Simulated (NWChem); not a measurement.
**doublet CH3Cl3Si+: levels of theory compared**

Aim: a comparison of 3 runs (UCAM-B3LYP/cc-pVDZ, U-wB97X/cc-pVDZ, UM06-2X/cc-pVDZ) of doublet CH3Cl3Si+. 

Program for the calculation: NWChem 7.3.0.

## (1) Starting point

CH3Cl3Si+ has 8 atoms, charge +1, and is taken as a doublet. As SMILES of the parent species, `C[Si](Cl)(Cl)Cl`. The shape is that of a PBE0-D4/def2-TZVP optimisation. That shape belongs to the parent species and isn't relaxed for this state.

Bond lengths: C1–Si2 1.841 Å, Si2–Cl3 2.039 Å, Si2–Cl4 2.039 Å, Si2–Cl5 2.039 Å, C1–H6 1.092 Å, C1–H7 1.092 Å, C1–H8 1.092 Å. Some angles: C1–Si2–Cl3 110.7°, C1–Si2–Cl4 110.7°, C1–Si2–Cl5 110.6°, Cl3–Si2–Cl4 108.3°, Cl3–Si2–Cl5 108.3°, Cl4–Si2–Cl5 108.3°, Si2–C1–H6 110.0°, Si2–C1–H7 110.0°, Si2–C1–H8 110.0°, H6–C1–H7 109.0°.

## (2) A single-point energy at UCAM-B3LYP/cc-pVDZ (run 1)

Input file run.py:

```python
from ase import Atoms
from ase.calculators.nwchem import NWChem

atoms = Atoms('CSiClClClHHH', positions=[
    [-0.728900, -0.279600, 0.686100],
    [0.568900, 0.197900, -0.528700],
    [2.360400, -0.640000, -0.033600],
    [0.065900, -0.429500, -2.402200],
    [0.801200, 2.223000, -0.573800],
    [-0.844500, -1.365200, 0.700800],
    [-0.448300, 0.061100, 1.684800],
    [-1.682600, 0.175200, 0.410800],
])

calc = NWChem(
    label='ch3cl3si',
    theory='dft',
    memory='2200 mb',
    basis='cc-pVDZ',
    basispar='spherical bse',
    charge=1,
    dft={'xc': 'xcamb88 1.00 lyp 0.81 vwn_5 0.19 hfexch 1.00', 'cam': '0.33 cam_alpha 0.19 cam_beta 0.46', 'mult': '2', 'grid': 'fine', 'convergence': 'energy 1e-08', 'direct': None, 'iterations': '100', 'mulliken': None, 'print': 'low'},
    task='energy',
)
atoms.calc = calc

print(f"energy = {atoms.get_potential_energy():.6f} eV")
```

Launch:

```
export ASE_NWCHEM_COMMAND="nwchem PREFIX.nwi > PREFIX.nwo"
python run.py
```

Standard output:

```text
energy = -46525.343370 eV
```

The calculator wrote ch3cl3si.nwi:

```
title "ch3cl3si"

permanent_dir ch3cl3si

scratch_dir ch3cl3si

start ch3cl3si

geometry units angstrom nocenter noautosym noautoz
  C  -7.2889999999999999e-01 -2.7960000000000002e-01 6.8610000000000004e-01
  Si 5.6889999999999996e-01 1.9789999999999999e-01 -5.2869999999999995e-01
  Cl 2.3603999999999998e+00 -6.4000000000000001e-01 -3.3599999999999998e-02
  Cl 6.5900000000000000e-02 -4.2949999999999999e-01 -2.4022000000000001e+00
  Cl 8.0120000000000002e-01 2.2229999999999999e+00 -5.7379999999999998e-01
  H  -8.4450000000000003e-01 -1.3652000000000000e+00 7.0079999999999998e-01
  H  -4.4829999999999998e-01 6.1100000000000002e-02 1.6848000000000001e+00
  H  -1.6826000000000001e+00 1.7519999999999999e-01 4.1080000000000000e-01
end

charge 1

memory 2200 mb

basis spherical bse noprint
   * library cc-pVDZ
end

dft
  xc xcamb88 1.00 lyp 0.81 vwn_5 0.19 hfexch 1.00
  cam 0.33 cam_alpha 0.19 cam_beta 0.46
  mult 2
  grid fine
  convergence energy 1e-08
  direct
  iterations 100
  mulliken
  print low
end

task dft energy
```

ch3cl3si.nwo:

```text
Northwest Computational Chemistry Package (NWChem) 7.3.0
             --------------------------------------------------------

           Job information
           ---------------

    nwchem branch   = 7.3.0
    use scalapack   = T
    input           = ch3cl3si.nwi
    prefix          = ch3cl3si.
    data base       = ch3cl3si/ch3cl3si.db
    status          = startup
    nproc           =        1

           Memory information
           ------------------

[... 5 lines left out ...]
    hardfail = no
[... 39 lines left out ...]
            Nuclear Dipole moment (a.u.)
[... 104 lines left out ...]
         Total DFT energy =    -1709.774846753125
[... 1 line left out ...]
           Coulomb energy =     1184.055015351202
[... 1 line left out ...]
 Nuclear repulsion energy =      440.297365537410
[... 45 lines left out ...]
    Atom       Charge   Shell Charges
 -----------   ------   -------------------------------------------------------
    1 C    6     0.29   0.00  0.01  0.00  0.21  0.06  0.00
    2 Si  14     0.08   0.00  0.00 -0.01 -0.01 -0.00  0.03 -0.01  0.08
    3 Cl  17     0.20  -0.00  0.00  0.00 -0.00 -0.00  0.14  0.06 -0.00
[... 4 lines of this table left out ...]
    8 H    1     0.01   0.00  0.00  0.01

     --------------------------
     Expectation value of S2:
     --------------------------
      <S2> =      0.7575 (Exact =     0.7500)

 Task  times  cpu:      282.6s     wall:      282.6s
 Total times  cpu:      282.7s     wall:      282.7s
```

It took 4.8 min on 1 thread of AMD EPYC 7R43 (Zen 3), shared host; peak memory 0.11 GiB.

## (3) The energy at U-wB97X/cc-pVDZ (run 2)

Input file calc.xyz:

```xyz
8

C     -0.728900    -0.279600     0.686100
Si     0.568900     0.197900    -0.528700
Cl     2.360400    -0.640000    -0.033600
Cl     0.065900    -0.429500    -2.402200
Cl     0.801200     2.223000    -0.573800
H     -0.844500    -1.365200     0.700800
H     -0.448300     0.061100     1.684800
H     -1.682600     0.175200     0.410800
```

Input file run.py:

```python
from ase.io import read
from ase.calculators.nwchem import NWChem

system = read('calc.xyz')

calc = NWChem(
    label='calc',
    theory='dft',
    memory='2200 mb',
    basis='cc-pVDZ',
    basispar='spherical bse',
    charge=1,
    dft={'xc': 'wb97x', 'mult': '2', 'grid': 'fine', 'convergence': 'energy 1e-08', 'iterations': '100', 'mulliken': None},
    task='energy',
)
system.calc = calc

print("Total energy (eV):", round(system.get_potential_energy(), 6))
```

Launch:

```
export ASE_NWCHEM_COMMAND="nwchem PREFIX.nwi > PREFIX.nwo"
python run.py
```

Standard output:

```text
Total energy (eV): -46524.19629
```

The calculator wrote calc.nwi:

```
title "calc"

permanent_dir calc

scratch_dir calc

start calc

geometry units angstrom nocenter noautosym noautoz
  C  -7.2889999999999999e-01 -2.7960000000000002e-01 6.8610000000000004e-01
  Si 5.6889999999999996e-01 1.9789999999999999e-01 -5.2869999999999995e-01
  Cl 2.3603999999999998e+00 -6.4000000000000001e-01 -3.3599999999999998e-02
  Cl 6.5900000000000000e-02 -4.2949999999999999e-01 -2.4022000000000001e+00
  Cl 8.0120000000000002e-01 2.2229999999999999e+00 -5.7379999999999998e-01
  H  -8.4450000000000003e-01 -1.3652000000000000e+00 7.0079999999999998e-01
  H  -4.4829999999999998e-01 6.1100000000000002e-02 1.6848000000000001e+00
  H  -1.6826000000000001e+00 1.7519999999999999e-01 4.1080000000000000e-01
end

charge 1

memory 2200 mb

basis spherical bse noprint
   * library cc-pVDZ
end

dft
  xc wb97x
  mult 2
  grid fine
  convergence energy 1e-08
  iterations 100
  mulliken
end

task dft energy
```

calc.nwo:

```text
Northwest Computational Chemistry Package (NWChem) 7.3.0
             --------------------------------------------------------

           Job information
           ---------------

    nwchem branch   = 7.3.0
    use scalapack   = T
    input           = calc.nwi
    prefix          = calc.
    data base       = calc/calc.db
    status          = startup
    nproc           =        1

           Memory information
           ------------------

[... 5 lines left out ...]
    hardfail = no
[... 39 lines left out ...]
            Nuclear Dipole moment (a.u.)
[... 89 lines left out ...]
          Convergence on density requested:  1.00D-05
[... 33 lines left out ...]
          Convergence aids based upon iterative change in
[... 31 lines left out ...]
 2-e energy   =    1058.146501
[... 54 lines left out ...]
           Coulomb energy =     1184.057620573269
[... 721 lines left out ...]
                     DFT Final Beta Molecular Orbital Analysis
[... 823 lines left out ...]
     Multipole analysis of the density
     ---------------------------------

     L   x y z        total         alpha         beta         nuclear
     -   - - -        -----         -----         ----         -------
     0   0 0 0      1.000000    -37.000000    -36.000000     74.000000

     1   1 0 0      0.255650    -52.686034    -51.906549    104.848234
[... 8 lines of this table left out ...]
     2   0 0 2    -34.317250   -223.711172   -217.536510    406.930432

 Task  times  cpu:      278.2s     wall:      278.2s
 Total times  cpu:      278.3s     wall:      278.3s
```

Wall time 4.7 min (1 thread of AMD EPYC 7R43 (Zen 3), shared host); peak memory 0.11 GiB.

## (4) The energy at UM06-2X/cc-pVDZ (run 3)

Input file ch3cl3si.xyz:

```xyz
8
CH3Cl3Si energy
C     -0.728900    -0.279600     0.686100
Si     0.568900     0.197900    -0.528700
Cl     2.360400    -0.640000    -0.033600
Cl     0.065900    -0.429500    -2.402200
Cl     0.801200     2.223000    -0.573800
H     -0.844500    -1.365200     0.700800
H     -0.448300     0.061100     1.684800
H     -1.682600     0.175200     0.410800
```

Input file ch3cl3si.nw:

```
start ch3cl3si
title "CH3Cl3Si energy"
memory stack 880 mb heap 220 mb global 1100 mb
charge 1

geometry units angstrom noautosym nocenter noautoz
load format xyz ch3cl3si.xyz
end

basis spherical bse
C library cc-pVDZ
Si library cc-pVDZ
Cl library cc-pVDZ
H library cc-pVDZ
end

dft
xc m06-2x
mult 2
grid fine
convergence energy 1e-08
iterations 100
mulliken
noprint "final vectors analysis"
end

task dft
```

Launch:

```
nwchem ch3cl3si.nw > ch3cl3si.out
```

Standard output:

```text
[...]
          Wavefunction type:  spin polarized.
          No. of atoms     :     8
          No. of electrons :    73
[...]
          Charge           :     1
          Spin multiplicity:     2
[...]
          AO basis - number of functions:   101
[...]
              XC Information
              --------------
                       M06-2X Method XC Functional
                     Hartree-Fock (Exact) Exchange  0.540
                        M06-2X Exchange Functional  1.000
                      M06-2X Correlation Potential  1.000
[...]
 d= 0,ls=0.0,diis     1  -1709.5425656470 -2.15D+03  5.72D-03  2.36D-01    18.3
[...]
 d= 0,ls=0.0,diis    12  -1709.6621823617 -3.66D-09  1.41D-07  1.07D-10   187.3
[...]
         Total DFT energy =    -1709.662182361732
      One electron energy =    -3222.291170917352
           Coulomb energy =     1184.266086491516
    Exchange-Corr. energy =     -111.934463473307
 Nuclear repulsion energy =      440.297365537411
[...]
      Total Density - Mulliken Population Analysis
     ---------------------------------------------
    Atom       Charge   Shell Charges
 -----------   ------   -------------------------------------------------------
    1 C    6     6.17   2.01  0.68  0.47  2.08  0.92  0.02
    2 Si  14    13.50   2.00  2.02  0.87  0.08  6.01  1.44  0.48  0.60
    3 Cl  17    16.94   2.00  2.03  0.98  0.92  6.00  3.05  1.94  0.02
    4 Cl  17    16.94   2.00  2.03  0.98  0.92  6.00  3.05  1.94  0.02
    5 Cl  17    16.94   2.00  2.03  0.98  0.92  6.00  3.05  1.94  0.02
    6 H    1     0.83   0.71  0.09  0.03
    7 H    1     0.83   0.71  0.09  0.03
    8 H    1     0.83   0.71  0.09  0.03
[...]
      <S2> =      0.7571 (Exact =     0.7500)
[...]
```

It took 3.2 min on 1 thread of AMD EPYC 7R43 (Zen 3), shared host; peak memory 0.11 GiB.

## (5) All runs side by side

```tsv
run	level	energy (Eh)	⟨S²⟩	wall time
1	UCAM-B3LYP/cc-pVDZ	-1709.774847	0.757	4.8 min
2	U-wB97X/cc-pVDZ	-1709.732692	0.759	4.7 min
3	UM06-2X/cc-pVDZ	-1709.662182	0.757	3.2 min
```

## (6) What came out

```
           quantity           value
run 3: total energy  -1709.66218 Eh
        run 3: ⟨S²⟩           0.757
```

What this shows: Totals of different functionals can't be ranked against each other. All runs together took 13 min, the longest 4.8 min.
